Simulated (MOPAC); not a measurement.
# PM6-D3 run of CH5GaN2 (SMILES [H]/N=[C](/N)[GaH2])

Aim: the adiabatic ionisation energy of CH5GaN2 at PM6-D3, from 2 runs. 

The calculation is run with MOPAC 23.2.5.

### 1 Starting point

CH5GaN2 has 9 atoms, charge 0, and is taken as a singlet. As SMILES, `[H]/N=[C](/N)[GaH2]`. All atoms were displaced at random from a relaxed shape. The run starts from this shape.

Bond lengths: N1–C2 1.301 Å, C2–N3 1.370 Å, C2–Ga4 2.002 Å, N1–H5 1.015 Å, N3–H6 0.993 Å, N3–H7 1.008 Å, Ga4–H8 1.570 Å, Ga4–H9 1.564 Å. Angles: N1–C2–N3 119.1°, N1–C2–Ga4 122.5°, N3–C2–Ga4 118.3°, C2–N1–H5 110.1°, C2–N3–H6 119.7°, C2–N3–H7 115.5°, C2–Ga4–H8 115.8°, C2–Ga4–H9 121.2°, H6–N3–H7 117.6°, H8–Ga4–H9 123.1°.

### 2 A structure relaxation at PM6-D3

The input, job.mop:

```
pm6-d3 mullik cycles=300 precise disp ef gnorm=0.01 threads=1 aux(precision=6)
PM6-D3 optimise

N     -0.231678     0.509893    -1.618184
C      0.146911     0.255906    -0.399848
N      1.308849     0.812705     0.066368
Ga    -0.841042    -1.013553     0.792449
H     -1.060189    -0.030047    -1.845805
H      1.478578     0.848803     1.043610
H      1.696783     1.548139    -0.502626
H     -2.057538    -1.759009     0.136916
H     -0.415804    -1.220807     2.283540
```

The run is started by

```sh
mopac job.mop
```

job.out:

```text
MOPAC v23.2.5
PM6-D3 CALCULATION RESULTS
[...]
 *  GNORM      - EXIT WHEN GRADIENT NORM DROPS BELOW 0.010
[...]
           Empirical Formula: C H5 N2 Ga  =     9 atoms
      MOLECULAR POINT GROUP   :   C1
[...]
 CYCLE:     1 TIME:   0.000 TIME LEFT:  2.00D  GRAD.:    75.704 HEAT:  34.68125
[...]
 CYCLE:    68 TIME:   0.000 TIME LEFT:  2.00D  GRAD.:     0.006 HEAT:  26.74399
[...]
     SCF FIELD WAS ACHIEVED
[...]
                              SUM =         26.74399 KCAL/MOL = FINAL HEAT OF FORMATION
          TOTAL ENERGY            =       -608.65246 EV
          ELECTRONIC ENERGY       =      -1856.33989 EV
          CORE-CORE REPULSION     =       1247.68743 EV
          COSMO AREA              =        112.49 SQUARE ANGSTROMS
          COSMO VOLUME            =         96.94 CUBIC ANGSTROMS
          GRADIENT NORM           =          0.00592          =       0.00197 PER ATOM
          IONIZATION POTENTIAL    =          9.598473 EV
          HOMO LUMO ENERGIES (EV) =         -9.598 -1.238
          NO. OF FILLED LEVELS    =         11
          MOLECULAR WEIGHT        =        114.7989         POINT GROUP:  C1
[...]
                             CARTESIAN COORDINATES
   1    N       -0.311218718     0.667519331    -1.561248739
   2    C        0.065249198     0.245494095    -0.400587513
   3    N        1.360251088     0.632522722     0.059609410
   4   Ga       -0.822884449    -1.029440965     0.810001157
   5    H       -1.139190623     0.311531335    -2.021733503
   6    H        1.409024017     1.037498464     0.987178612
   7    H        1.879412791     1.216736168    -0.598832987
   8    H       -1.356087861    -2.264210574     0.167652615
   9    H       -0.915562201    -0.662292921     2.250873602
           Empirical Formula: C H5 N2 Ga  =     9 atoms
      MOLECULAR POINT GROUP   :   C1
[...]
              NET ATOMIC CHARGES AND DIPOLE CONTRIBUTIONS
  ATOM NO.   TYPE          CHARGE      No. of ELECS.   s-Pop       p-Pop
    1          N          -0.542977        5.5430     1.68646     3.85651
    2          C           0.295128        3.7049     1.11601     2.58886
    3          N          -0.510884        5.5109     1.54980     3.96108
    4         Ga          -0.275725        3.2757     1.33347     1.94225
    5          H           0.246563        0.7534     0.75344
    6          H           0.240149        0.7599     0.75985
    7          H           0.243870        0.7561     0.75613
    8          H           0.154091        0.8459     0.84591
    9          H           0.149786        0.8502     0.85021
 DIPOLE           X         Y         Z       TOTAL
 POINT-CHG.    -0.529    -0.743     2.071     2.263
 HYBRID        -0.503     0.394     0.064     0.642
 SUM           -1.031    -0.349     2.135     2.397
[...]
 * JOB ENDED NORMALLY *
[...]
```

Run time: 0.1 s. Hardware: 1 thread of Intel Xeon 6975P-C (Granite Rapids), shared host.

Steps, from the record of the run:

| step | energy from the first frame kept (eV) | largest force (eV/Å) |
| --- | --- | --- |
| 0 | 0.0000 | 1.4592 |
| 3 | -0.1686 | 3.1686 |
| 6 | -0.2723 | 0.9605 |
| 9 | -0.2943 | 0.2052 |
| 12 | -0.3068 | 0.1467 |
| 15 | -0.3173 | 0.2227 |
| 18 | -0.3236 | 0.0987 |
| 21 | -0.3273 | 0.0626 |
| 24 | -0.3283 | 0.0357 |
| 27 | -0.3290 | 0.0343 |
| 30 | -0.3295 | 0.0474 |
| 33 | -0.3302 | 0.0271 |
| 36 | -0.3314 | 0.0682 |
| 39 | -0.3329 | 0.0722 |
| 42 | -0.3366 | 0.2243 |
| 45 | -0.3408 | 0.0927 |
| 48 | -0.3427 | 0.0712 |
| 51 | -0.3433 | 0.0488 |
| 54 | -0.3439 | 0.0232 |
| 57 | -0.3442 | 0.0080 |
| 60 | -0.3442 | 0.0025 |
| 63 | -0.3442 | 0.0011 |
| 66 | -0.3442 | 0.0002 |
| 67 | -0.3442 | 0.0001 |

After the run. Bond lengths: N1–C2 1.291 Å, C2–N3 1.428 Å, C2–Ga4 1.970 Å, N1–H5 1.012 Å, N3–H6 1.013 Å, N3–H7 1.022 Å, Ga4–H8 1.490 Å, Ga4–H9 1.490 Å. Angles: N1–C2–N3 117.7°, N1–C2–Ga4 129.2°, N3–C2–Ga4 112.7°, C2–N1–H5 122.2°, C2–N3–H6 116.6°, C2–N3–H7 114.1°, C2–Ga4–H8 115.6°, C2–Ga4–H9 117.6°, H6–N3–H7 109.7°, H8–Ga4–H9 126.8°.

### 3 The doublet cation: a structure relaxation at PM6-D3

The input, mol.mop:

```
PM6-D3 DOUBLET CYCLES=300 GNORM=0.05 DISP CHARGE=1 UHF AUX(PRECISION=6) T=10M THREADS=1
CH5GaN2 charge 1

N -0.311219 1 0.667519 1 -1.561249 1
C 0.065249 1 0.245494 1 -0.400588 1
N 1.360251 1 0.632523 1 0.059609 1
Ga -0.822884 1 -1.029441 1 0.810001 1
H -1.139191 1 0.311531 1 -2.021734 1
H 1.409024 1 1.037498 1 0.987179 1
H 1.879413 1 1.216736 1 -0.598833 1
H -1.356088 1 -2.264211 1 0.167653 1
H -0.915562 1 -0.662293 1 2.250874 1
```

The run is started by

```sh
mopac mol.mop
```

mol.out:

```text
MOPAC v23.2.5
PM6-D3 CALCULATION RESULTS
[...]
 *  GNORM      - EXIT WHEN GRADIENT NORM DROPS BELOW 0.050
[...]
           Empirical Formula: C H5 N2 Ga  =     9 atoms
      MOLECULAR POINT GROUP   :   C1
[...]
 CYCLE:     1 TIME:   0.000 TIME LEFT: 10.00M  GRAD.:   137.958 HEAT:  232.9213
[...]
 CYCLE:    63 TIME:   0.000 TIME LEFT: 10.00M  GRAD.:     0.039 HEAT:  212.7416
[...]
     SCF FIELD WAS ACHIEVED
[...]
                              SUM =        212.74164 KCAL/MOL = FINAL HEAT OF FORMATION
          TOTAL ENERGY            =       -600.58598 EV
          ELECTRONIC ENERGY       =      -1846.80300 EV
          CORE-CORE REPULSION     =       1246.21702 EV
          COSMO AREA              =        113.21 SQUARE ANGSTROMS
          COSMO VOLUME            =         97.48 CUBIC ANGSTROMS
          GRADIENT NORM           =          0.03949          =       0.01316 PER ATOM
          IONIZATION POTENTIAL    =         15.712449 EV
          ALPHA SOMO LUMO (EV)    =        -16.232 -6.037
          BETA  SOMO LUMO (EV)    =        -15.712 -6.388
          NO. OF ALPHA ELECTRONS  =         11
          NO. OF BETA  ELECTRONS  =         10
          MOLECULAR WEIGHT        =        114.7989         POINT GROUP:  C1
[...]
                             CARTESIAN COORDINATES
   1    N       -0.484884736     0.514634229    -1.452032630
   2    C        0.208772024     0.217613677    -0.363761376
   3    N        1.330406426     0.831980098     0.032715325
   4   Ga       -0.881912226    -1.039843053     0.816720868
   5    H       -0.581100687     0.125008121    -2.374815815
   6    H        1.701419151     0.752863776     0.979210808
   7    H        1.831013878     1.491938042    -0.566126847
   8    H       -1.782541411    -1.908666006     0.006693472
   9    H       -0.536996408    -0.812728951     2.250266158
           Empirical Formula: C H5 N2 Ga  =     9 atoms
      MOLECULAR POINT GROUP   :   C1
[...]
              NET ATOMIC CHARGES AND DIPOLE CONTRIBUTIONS
  ATOM NO.   TYPE          CHARGE      No. of ELECS.   s-Pop       p-Pop
    1          N          -0.210164        5.2102     1.60726     3.60291
    2          C           0.164737        3.8353     1.16671     2.66855
    3          N          -0.280882        5.2809     1.42761     3.85327
    4         Ga           0.043525        2.9565     1.34407     1.61241
    5          H           0.325440        0.6746     0.67456
    6          H           0.300894        0.6991     0.69911
    7          H           0.288928        0.7111     0.71107
    8          H           0.185627        0.8144     0.81437
    9          H           0.181896        0.8181     0.81810
 DIPOLE           X         Y         Z       TOTAL
 POINT-CHG.     2.655     1.405    -1.187     3.230
 HYBRID         1.014     0.642    -0.943     1.526
 SUM            3.669     2.047    -2.130     4.710
[...]
                    (S**2)  =    0.812717
[...]
 * JOB ENDED NORMALLY *
[...]
```

It took 0.1 s on 1 thread of Intel Xeon 6975P-C (Granite Rapids), shared host.

The path in brief:

```csv
step,energy from the first frame kept (eV),largest force (eV/Å)
0,0.0000,4.1458
3,-0.4375,3.3429
6,-0.6490,0.7598
9,-0.7156,0.5806
12,-0.7860,0.6864
15,-0.8225,0.2257
18,-0.8487,0.2311
21,-0.8646,0.1316
24,-0.8693,0.0526
27,-0.8701,0.0205
30,-0.8703,0.0106
33,-0.8704,0.0178
36,-0.8706,0.0297
39,-0.8718,0.0724
42,-0.8729,0.0687
45,-0.8739,0.1005
48,-0.8748,0.0350
51,-0.8750,0.0202
54,-0.8751,0.0033
57,-0.8751,0.0040
60,-0.8751,0.0039
62,-0.8751,0.0011
```

After the run. Bond lengths: N1–C2 1.324 Å, C2–N3 1.339 Å, C2–Ga4 2.041 Å, N1–H5 1.006 Å, N3–H6 1.020 Å, N3–H7 1.022 Å, Ga4–H8 1.491 Å, Ga4–H9 1.492 Å. Angles: N1–C2–N3 125.4°, N1–C2–Ga4 109.5°, N3–C2–Ga4 124.0°, C2–N1–H5 135.8°, C2–N3–H6 123.0°, C2–N3–H7 122.2°, C2–Ga4–H8 111.6°, C2–Ga4–H9 109.8°, H6–N3–H7 114.6°, H8–Ga4–H9 138.6°.

### 4 Summary of results

At PM6-D3:

| quantity | value |
| --- | --- |
| run 1, PM6-D3: total energy at the end | -22.36757 Eh |
| run 1, PM6-D3: dipole moment | 2.40 D |
| run 1, PM6-D3: HOMO energy | -9.60 eV |
| run 1, PM6-D3: LUMO energy | -1.24 eV |
| run 1, PM6-D3: HOMO–LUMO gap | 8.36 eV |
| run 1, PM6-D3: dispersion energy | -5.50 kJ/mol |
| run 1, PM6-D3: heat of formation | 26.7 kcal/mol |
| doublet cation: total energy at the end | -22.07113 Eh |
| doublet cation: HOMO energy (over α and β) | -15.71 eV |
| doublet cation: LUMO energy (over α and β) | -6.39 eV |
| doublet cation: dispersion energy | -5.60 kJ/mol |
| doublet cation: heat of formation | 212.7 kcal/mol |
| doublet cation: ⟨S²⟩ | 0.813 |
| adiabatic ionisation energy (to the doublet cation, no zero-point term) | 8.066 eV |

The adiabatic ionisation energy (to the doublet cation, no zero-point term) is 8.07 eV (186 kcal/mol). The optimisation (run 1, PM6-D3) took 67 steps and changed the energy by -0.344 eV. The optimisation (doublet cation) took 62 steps and changed the energy by -0.875 eV.
